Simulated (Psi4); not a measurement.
# MP3/def2-TZVPPD (core potential) run of SnTe (SMILES [Sn][Te]), part 2 of 2

Psi4 1.11. Earlier steps stand in the parts before.

## (3) The doublet anion, same level

Input file calc.dat:

```
memory 2200 MB

molecule {
  -1 2
  Sn
  Te 1 R2

  R2 = 2.51789
  units angstrom
  symmetry c1
}

set globals {
  basis           def2-TZVPPD
  reference       uhf
  puream          true
  e_convergence   1e-09
  d_convergence   1e-08
  scf_type        pk
  num_frozen_docc 8
  maxiter         100
  mp_type         conv
}

energy("mp3")
```

Run with:

```console
$ psi4 -n 1 calc.dat calc.out
```

calc.out:

```text
Psi4 1.11 release

   => Loading Basis Set <=

    Name: DEF2-TZVPPD
    Role: ORBITAL
    Keyword: BASIS

    !!!  WARNING: ECP capability is in beta. Please check occupations closely.  !!!

         ---------------------------------------------------------
                                   SCF
                              UHF Reference
                        1 Threads,   2098 MiB Core
         ---------------------------------------------------------

  ==> Geometry <==

    Molecular point group: c1
    Full point group: C_inf_v

    Geometry (in Angstrom), charge = -1, multiplicity = 2:

       Center              X                  Y                   Z               Mass
    ------------   -----------------  -----------------  -----------------  -----------------
         SN           0.000000000000     0.000000000000    -1.309361683896   119.902201630000
         TE           0.000000000000     0.000000000000     1.208528316104   129.906222748000

  Running in c1 symmetry.

  Rotational constants: A = ************  B =      0.04265  C =      0.04265 [cm^-1]
  Rotational constants: A = ************  B =   1278.47918  C =   1278.47918 [MHz]
  Nuclear repulsion =  110.968138891595743

  Charge       = -1
  Multiplicity = 2
  Electrons    = 47
  Nalpha       = 24
  Nbeta        = 23

  ==> Algorithm <==

  SCF Algorithm Type is PK.
  DIIS enabled.
  MOM disabled.
  Fractional occupation disabled.
  Guess Type is SAD.
  Energy threshold   = 1.00e-09
  Density threshold  = 1.00e-08
  Integral threshold = 1.00e-12

  ==> Primary Basis <==

  Basis Set: DEF2-TZVPPD
    Blend: DEF2-TZVPPD
    Number of shells: 37
    Number of basis functions: 115
    Number of Cartesian functions: 135
    Spherical Harmonics?: true
    Max angular momentum: 3

  Core potential: DEF2-TZVPPD
    Number of shells: 8
    Number of ECP primitives: 36
    Number of ECP core electrons: 56
    Max angular momentum: 3

  ==> Integral Setup <==

  Using in-core PK algorithm.
   Calculation information:
      Number of atoms:                   2
      Number of AO shells:              37
      Number of primitives:             64
      Number of atomic orbitals:       135
      Number of basis functions:       115

      Integral cutoff                 1.00e-12
      Number of threads:                 1

  Performing in-core PK
  Using 44495570 doubles for integral storage.
  We computed 234062 shell quartets total.
  Whereas there are 247456 unique shell quartets.

  ==> DiskJK: Disk-Based J/K Matrices <==

    J tasked:                  Yes
    K tasked:                  Yes
    wK tasked:                  No
    Memory [MiB]:             1573
    Schwarz Cutoff:          1E-12

  Minimum eigenvalue in the overlap matrix is 6.2929775991E-04.
  Reciprocal condition number of the overlap matrix is 1.2451733344E-04.
    Using symmetric orthogonalization.

  ==> Pre-Iterations <==

  SCF Guess: Superposition of Atomic Densities via on-the-fly atomic UHF (no occupation information).

   -------------------------
    Irrep   Nso     Nmo
   -------------------------
     A        115     115
   -------------------------
    Total     115     115
   -------------------------

  ==> Iterations <==

                        Total Energy        Delta E     RMS |[F,P]|

   @UHF iter SAD:  -477.12935254150386   -4.77129e+02   0.00000e+00
   @UHF iter   1:  -479.57453039421517   -2.44518e+00   1.06172e-02 DIIS/ADIIS
   @UHF iter   2:  -478.40857769729752    1.16595e+00   1.36823e-02 DIIS/ADIIS
   @UHF iter   3:  -480.35971686110594   -1.95114e+00   2.48739e-03 DIIS/ADIIS
   @UHF iter   4:  -480.43169648706692   -7.19796e-02   1.09407e-03 DIIS/ADIIS
   @UHF iter   5:  -480.44066111169303   -8.96462e-03   3.38136e-04 DIIS/ADIIS
   @UHF iter   6:  -480.44214211297248   -1.48100e-03   1.15507e-04 DIIS/ADIIS
   @UHF iter   7:  -480.44254477453399   -4.02662e-04   4.20643e-05 DIIS
   @UHF iter   8:  -480.44261026619097   -6.54917e-05   1.84489e-05 DIIS
   @UHF iter   9:  -480.44262785279068   -1.75866e-05   9.04374e-06 DIIS
   @UHF iter  10:  -480.44263329533999   -5.44255e-06   5.25760e-06 DIIS
   @UHF iter  11:  -480.44263555760108   -2.26226e-06   4.25642e-06 DIIS
   @UHF iter  12:  -480.44263779552051   -2.23792e-06   3.31918e-06 DIIS
   @UHF iter  13:  -480.44264031030343   -2.51478e-06   2.09044e-06 DIIS
   @UHF iter  14:  -480.44264141652422   -1.10622e-06   1.22513e-06 DIIS
   @UHF iter  15:  -480.44264164083239   -2.24308e-07   7.11328e-07 DIIS
   @UHF iter  16:  -480.44264171035508   -6.95227e-08   3.14072e-07 DIIS
   @UHF iter  17:  -480.44264171907014   -8.71506e-09   1.62060e-07 DIIS
   @UHF iter  18:  -480.44264172063970   -1.56956e-09   7.18795e-08 DIIS
   @UHF iter  19:  -480.44264172087270   -2.33001e-10   2.78617e-08 DIIS
   @UHF iter  20:  -480.44264172090516   -3.24576e-11   1.38864e-08 DIIS
   @UHF iter  21:  -480.44264172091397   -8.81073e-12   7.50012e-09 DIIS
  Energy and wave function converged.

  ==> Post-Iterations <==

   @Spin Contamination Metric:   2.392119223E-02
   @S^2 Expected:                7.500000000E-01
   @S^2 Observed:                7.739211922E-01
   @S   Expected:                5.000000000E-01
   @S   Observed:                5.000000000E-01

    Orbital Energies [Eh]
    ---------------------

    Alpha Occupied:

       1A     -6.891382     2A     -5.679167     3A     -4.859043
       4A     -4.857544     5A     -4.856111     6A     -3.869221
       7A     -3.866597     8A     -3.861909     9A     -1.716414
      10A     -1.714855    11A     -1.712388    12A     -1.710900
      13A     -1.710522    14A     -1.135569    15A     -1.133397
      16A     -1.131498    17A     -1.128180    18A     -1.125559
      19A     -0.588126    20A     -0.359835    21A     -0.156652
      22A     -0.142975    23A     -0.125708    24A     -0.048735

    Alpha Virtual:

      25A      0.156434    26A      0.162143    27A      0.164080
      28A      0.165016    29A      0.181751    30A      0.215689
      31A      0.245826    32A      0.246169    33A      0.264283
      34A      0.270838    35A      0.303007    36A      0.322023
      37A      0.328647    38A      0.329040    39A      0.346714
      40A      0.347537    41A      0.349281    42A      0.359706
      43A      0.366356    44A      0.473342    45A      0.508202
      46A      0.525771    47A      0.526406    48A      0.537242
      49A      0.538558    50A      0.554362    51A      0.561864
      52A      0.646474    53A      0.676149    54A      0.676257
      55A      0.733645    56A      0.736260    57A      0.741982
      58A      0.770705    59A      1.023875    60A      1.074620
      61A      1.074745    62A      1.080587    63A      1.081955
      64A      1.091059    65A      1.091061    66A      1.112658
      67A      1.141651    68A      1.142274    69A      1.275253
      70A      1.275253    71A      1.345454    72A      1.345508
      73A      1.391298    74A      1.477003    75A      1.480099
      76A      1.483445    77A      1.577671    78A      1.581803
      79A      1.605357    80A      1.605401    81A      1.617226
      82A      1.691967    83A      1.694551    84A      1.951020
      85A      1.951030    86A      1.979657    87A      1.991763
      88A      1.994434    89A      2.135083    90A      2.748202
      91A      2.748207    92A      2.773802    93A      2.773905
      94A      2.872237    95A      2.882755    96A      3.026994
      97A      3.478219    98A      3.478220    99A      3.498422
     100A      3.498453   101A      3.596453   102A      3.599471
     103A      3.603606   104A      3.952364   105A      4.662585
     106A     37.032715   107A     37.569669   108A     37.571185
     109A     37.746980   110A     39.684130   111A     39.684976
     112A     39.811146   113A     41.858014   114A    105.390209
     115A    114.230299

    Beta Occupied:

       1A     -6.891023     2A     -5.676791     3A     -4.859191
       4A     -4.858558     5A     -4.853876     6A     -3.869599
       7A     -3.862797     8A     -3.858199     9A     -1.716827
      10A     -1.715374    11A     -1.711352    12A     -1.710371
      13A     -1.709532    14A     -1.134946    15A     -1.131560
      16A     -1.129384    17A     -1.123797    18A     -1.121854
      19A     -0.581310    20A     -0.313686    21A     -0.131503
      22A     -0.130819    23A     -0.118837

    Beta Virtual:

      24A      0.157784    25A      0.162040    26A      0.164565
      27A      0.175120    28A      0.185646    29A      0.200661
      30A      0.219222    31A      0.255564    32A      0.256783
      33A      0.273242    34A      0.285048    35A      0.305358
      36A      0.325906    37A      0.330766    38A      0.331919
      39A      0.349698    40A      0.353171    41A      0.356362
      42A      0.371797    43A      0.392297    44A      0.475182
      45A      0.516438    46A      0.535756    47A      0.544164
      48A      0.555583    49A      0.558189    50A      0.564319
      51A      0.582302    52A      0.653951    53A      0.682852
      54A      0.683103    55A      0.736477    56A      0.747134
      57A      0.751081    58A      0.779578    59A      1.025917
      60A      1.084273    61A      1.088192    62A      1.089375
      63A      1.103833    64A      1.117737    65A      1.118762
      66A      1.119707    67A      1.145563    68A      1.165544
      69A      1.278127    70A      1.278130    71A      1.350526
      72A      1.350575    73A      1.394516    74A      1.475690
      75A      1.486749    76A      1.488416    77A      1.577147
      78A      1.593229    79A      1.617797    80A      1.625863
      81A      1.628795    82A      1.693927    83A      1.709631
      84A      1.952985    85A      1.953147    86A      1.981117
      87A      1.989900    88A      1.997393    89A      2.138293
      90A      2.753165    91A      2.753179    92A      2.777045
      93A      2.777190    94A      2.873055    95A      2.886760
      96A      3.028828    97A      3.478520    98A      3.478521
      99A      3.498772   100A      3.498816   101A      3.598763
     102A      3.599300   103A      3.604742   104A      3.955614
     105A      4.663232   106A     37.033753   107A     37.569741
     108A     37.574969   109A     37.746788   110A     39.683694
     111A     39.685941   112A     39.811066   113A     41.858157
     114A    105.390222   115A    114.230400

    Final Occupation by Irrep:
              A
    DOCC [    23 ]
    SOCC [     1 ]
    NA   [    24 ]
    NB   [    23 ]

  @UHF Final Energy:  -480.44264172091397

   => Energetics <=

    Nuclear Repulsion Energy =            110.9681388915957427
    One-Electron Energy =               -1074.2280872856597398
    Two-Electron Energy =                 482.8173066731499716
    Total Energy =                       -480.4426417209139686

  UHF NO Occupations:
  HONO-2 :   22  A 1.9969445
  HONO-1 :   23  A 1.9939702
  HONO-0 :   24  A 1.0000000
  LUNO+0 :   25  A 0.0060298
  LUNO+1 :   26  A 0.0030555
  LUNO+2 :   27  A 0.0022179
  LUNO+3 :   28  A 0.0004876

Computation Completed

Properties will be evaluated at   0.000000,   0.000000,   0.000000 [a0]

Properties computed using the SCF density matrix

 Multipole Moments:

 ------------------------------------------------------------------------------------
     Multipole            Electronic (a.u.)      Nuclear  (a.u.)        Total (a.u.)
 ------------------------------------------------------------------------------------

 L = 1.  Multiply by 2.5417464519 to convert [e a0] to [Debye]
 Dipole X            :         -0.0000009            0.0000000           -0.0000009
 Dipole Y            :         -0.0000029            0.0000000           -0.0000029
 Dipole Z            :         -0.8047228            0.3755312           -0.4291916
 Magnitude           :                                                    0.4291916

 ------------------------------------------------------------------------------------

	total time  =          6 seconds =       0.10 minutes
 MINTS: Wrapper to libmints.

   Calculation information:
      Number of threads:                 1
      Number of atoms:                   2
      Number of AO shells:              37
      Number of SO shells:              37
      Number of primitives:             64
      Number of atomic orbitals:       135
      Number of basis functions:       115

      Number of irreps:                  1
      Integral cutoff                 1.00e-12
      Number of functions per irrep: [ 115 ]

 OEINTS: Overlap, kinetic, potential, dipole, and quadrupole integrals
         stored in file 35.

      Computing two-electron integrals...done
      Computed 4232387 non-zero two-electron integrals.
        Stored in file 33.

  Module OCC Options:
  ----------------------------------------------------------------------------
  ACTIVE                        => (empty)
  BASIS_RELATIVISTIC            => (empty)
  BENCH                         => (empty)
  CACHELEVEL                    => (empty)
  CCL_ENERGY                    => (empty)
  CC_MAXITER                    => (empty)
  CC_TYPE                       => (empty)
  CEPA_OS_SCALE                 => (empty)
  CEPA_SOS_SCALE                => (empty)
  CEPA_SS_SCALE                 => (empty)
  CEPA_TYPE                     => (empty)
  CI_TYPE                       => (empty)
  CUBEPROP_BASIS_FUNCTIONS      => (empty)
  CUBEPROP_FILEPATH             => (empty)
  CUBEPROP_ISOCONTOUR_THRESHOLD => (empty)
  CUBEPROP_ORBITALS             => (empty)
  CUBEPROP_TASKS                => (empty)
  CUBIC_BASIS_TOLERANCE         => (empty)
  CUBIC_BLOCK_MAX_POINTS        => (empty)
  CUBIC_GRID_OVERAGE            => (empty)
  CUBIC_GRID_SPACING            => (empty)
  CUTOFF                        => (empty)
  DDX                           => (empty)
  DEBUG                         => (empty)
  DERTYPE                       => (empty)
  DF_BASIS_CC                   => (empty)
  DIE_IF_NOT_CONVERGED          => (empty)
  DIIS_MAX_VECS                 => (empty)
  DIIS_MIN_VECS                 => (empty)
  DKH_ORDER                     => (empty)
  DOCC                          => (empty)
  DO_DIIS                       => (empty)
  DO_LEVEL_SHIFT                => (empty)
  DO_SCS                        => (empty)
  DO_SOS                        => (empty)
  E3_SCALE                      => (empty)
  EA_POLES                      => (empty)
  EKT_EA                        => (empty)
  EKT_IP                        => (empty)
  EP_EA_POLES                   => (empty)
  EP_IP_POLES                   => (empty)
  EP_MAXITER                    => (empty)
  EXTERNAL_POTENTIAL_SYMMETRY   => (empty)
  E_CONVERGENCE                 => 1e-09           !
  FREEZE_CORE                   => (empty)
  FREEZE_CORE_POLICY            => (empty)
  FROZEN_DOCC                   => (empty)
  FROZEN_UOCC                   => (empty)
  INTEGRAL_PACKAGE              => (empty)
  IP_POLES                      => (empty)
  LEVEL_SHIFT                   => (empty)
  LITERAL_CFOUR                 => (empty)
  LS_THC_BASIS_TOLERANCE        => (empty)
  LS_THC_DF                     => (empty)
  LS_THC_PRUNING_SCHEME         => (empty)
  LS_THC_RADIAL_POINTS          => (empty)
  LS_THC_SPHERICAL_POINTS       => (empty)
  LS_THC_S_EPSILON              => (empty)
  LS_THC_WEIGHTS_TOLERANCE      => (empty)
  MAT_NUM_COLUMN_PRINT          => (empty)
  MAX_MOGRAD_CONVERGENCE        => (empty)
  MAX_RADIAL_MOMENT             => (empty)
  MBIS_D_CONVERGENCE            => (empty)
  MBIS_MAXITER                  => (empty)
  MBIS_PRUNING_SCHEME           => (empty)
  MBIS_RADIAL_POINTS            => (empty)
  MBIS_SPHERICAL_POINTS         => (empty)
  MOGRAD_DAMPING                => (empty)
  MOLDEN_WITH_VIRTUAL           => (empty)
  MO_MAXITER                    => (empty)
  MO_READ                       => (empty)
  MO_STEP_MAX                   => (empty)
  MO_WRITE                      => (empty)
  MP2_OS_SCALE                  => (empty)
  MP2_SOS_SCALE                 => (empty)
  MP2_SOS_SCALE2                => (empty)
  MP2_SS_SCALE                  => (empty)
  MP2_TYPE                      => (empty)
  MP_TYPE                       => CONV            !
  NAT_ORBS                      => (empty)
  NUM_FROZEN_DOCC               => 8               !
  NUM_FROZEN_UOCC               => (empty)
  NUM_GPUS                      => (empty)
  OCC_ORBS_PRINT                => (empty)
  OEPROP                        => (empty)
  OPT_METHOD                    => (empty)
  ORBITAL_OPTIMIZER_PACKAGE     => (empty)
  ORB_OPT                       => FALSE           !
  ORB_RESP_SOLVER               => (empty)
  ORTH_TYPE                     => (empty)
  OS_SCALE                      => (empty)
  PARENT_SYMMETRY               => (empty)
  PCG_BETA_TYPE                 => (empty)
  PCG_CONVERGENCE               => (empty)
  PCG_MAXITER                   => (empty)
  PCM                           => (empty)
  PE                            => (empty)
  PRINT                         => (empty)
  PRINT_NOONS                   => (empty)
  PROPERTIES                    => (empty)
  PROPERTIES_ORIGIN             => (empty)
  PUREAM                        => TRUE            !
  QC_MODULE                     => (empty)
  RAS1                          => (empty)
  RAS2                          => (empty)
  RAS3                          => (empty)
  RAS4                          => (empty)
  RELATIVISTIC                  => (empty)
  RELAXED                       => (empty)
  REMP_A                        => (empty)
  RESTRICTED_DOCC               => (empty)
  RESTRICTED_UOCC               => (empty)
  RMS_MOGRAD_CONVERGENCE        => (empty)
  R_CONVERGENCE                 => (empty)
  SCF_TYPE                      => PK              !
  SCREENING                     => (empty)
  SCS_TYPE                      => (empty)
  SOCC                          => (empty)
  SOS_TYPE                      => (empty)
  SPIN_SCALE_TYPE               => NONE            !
  SS_SCALE                      => (empty)
  SYMMETRIZE                    => (empty)
  TPDM_ABCD_TYPE                => (empty)
  WFN                           => (empty)
  WFN_TYPE                      => OMP3            !
  WRITER_FILE_LABEL             => (empty)
  ZORA_BASIS_TOLERANCE          => (empty)
  ZORA_NR_DEBUG                 => (empty)
  ZORA_PRUNING_SCHEME           => (empty)
  ZORA_RADIAL_POINTS            => (empty)
  ZORA_SPHERICAL_POINTS         => (empty)

 ==============================================================================
 ==============================================================================
 ==============================================================================

                             MP3

 ==============================================================================
 ==============================================================================
 ==============================================================================

	MO spaces per irreps...

	IRREP   FC   AOCC  BOCC  AVIR    BVIR  FV
	==========================================
	   A     8    16    15    91     92     0
	==========================================

	Computing MP2 energy using SCF MOs (Canonical MP2)...
	==============================================================================
	Nuclear Repulsion Energy (a.u.)    :   110.96813889159574
	SCF Energy (a.u.)                  :  -480.44264172091397
	REF Energy (a.u.)                  :  -480.44264172091397
	Alpha-Alpha Contribution (a.u.)    :    -0.14360986815769
	Alpha-Beta Contribution (a.u.)     :    -0.48321883562635
	Beta-Beta Contribution (a.u.)      :    -0.13498356895976
	Scaled_SS Correlation Energy (a.u.):    -0.09286447903915
	Scaled_OS Correlation Energy (a.u.):    -0.57986260275162
	SCS-MP2 Total Energy (a.u.)        :  -481.11536880270478
	SOS-MP2 Total Energy (a.u.)        :  -481.07082620722821
	SCSN-MP2 Total Energy (a.u.)       :  -480.93296617024072
	SCS-MP2-VDW Total Energy (a.u.)    :  -481.20045854907443
	SOS-PI-MP2 Total Energy (a.u.)     :  -481.11914809079087
	MP2 Correlation Energy (a.u.)      :    -0.76181227274380
	MP2 Total Energy (a.u.)            :  -481.20445399365775
	==============================================================================

	Computing MP3 energy using SCF MOs (Canonical MP3)...
	==============================================================================
	Nuclear Repulsion Energy (a.u.)    :   110.96813889159574
	SCF Energy (a.u.)                  :  -480.44264172091397
	REF Energy (a.u.)                  :  -480.44264172091397
	Alpha-Alpha Contribution (a.u.)    :    -0.12593196652829
	Alpha-Beta Contribution (a.u.)     :    -0.47077853336127
	Beta-Beta Contribution (a.u.)      :    -0.11770460576790
	MP2.5 Correlation Energy (a.u.)    :    -0.73811368920062
	MP2.5 Total Energy (a.u.)          :  -481.18075541011456
	SCS-MP3 Total Energy (a.u.)        :  -481.10351951093321
	3rd Order Energy (a.u.)            :     0.04739716708633
	MP3 Correlation Energy (a.u.)      :    -0.71441510565746
	MP3 Total Energy (a.u.)            :  -481.15705682657142
	==============================================================================

	total time  =         38 seconds =       0.63 minutes

    Psi4 run time: 0:00:45.13
```

Wall time 47 s (1 thread of AMD EPYC 7R43 (Zen 3), shared host); peak memory 1.3 GiB.

## (4) Results

What follows sums up all 2 parts.

Level: MP3/def2-TZVPPD (core potential), 8 core orbitals frozen.

| quantity | value |
| --- | --- |
| singlet SnTe: total energy | -481.12377 Eh |
| singlet SnTe: HOMO energy (Hartree–Fock orbitals) | -8.44 eV |
| singlet SnTe: LUMO energy (Hartree–Fock orbitals) | -0.21 eV |
| singlet SnTe: HOMO–LUMO gap (Hartree–Fock orbitals) | 8.23 eV |
| singlet SnTe: correlation energy (8 core orbitals frozen) | -709.7 mEh |
| doublet anion: total energy | -481.15706 Eh |
| doublet anion: HOMO energy (Hartree–Fock orbitals) (highest over α and β) | -1.33 eV |
| doublet anion: LUMO energy (Hartree–Fock orbitals) (lowest over α and β) | 4.26 eV |
| doublet anion: correlation energy (8 core orbitals frozen) | -714.4 mEh |
| doublet anion: ⟨S²⟩ of the reference determinant | 0.774 |
| vertical electron affinity (to the doublet anion) | 0.906 eV |

At fixed nuclei the extra electron is bound by 0.91 eV (87.4 kJ/mol).
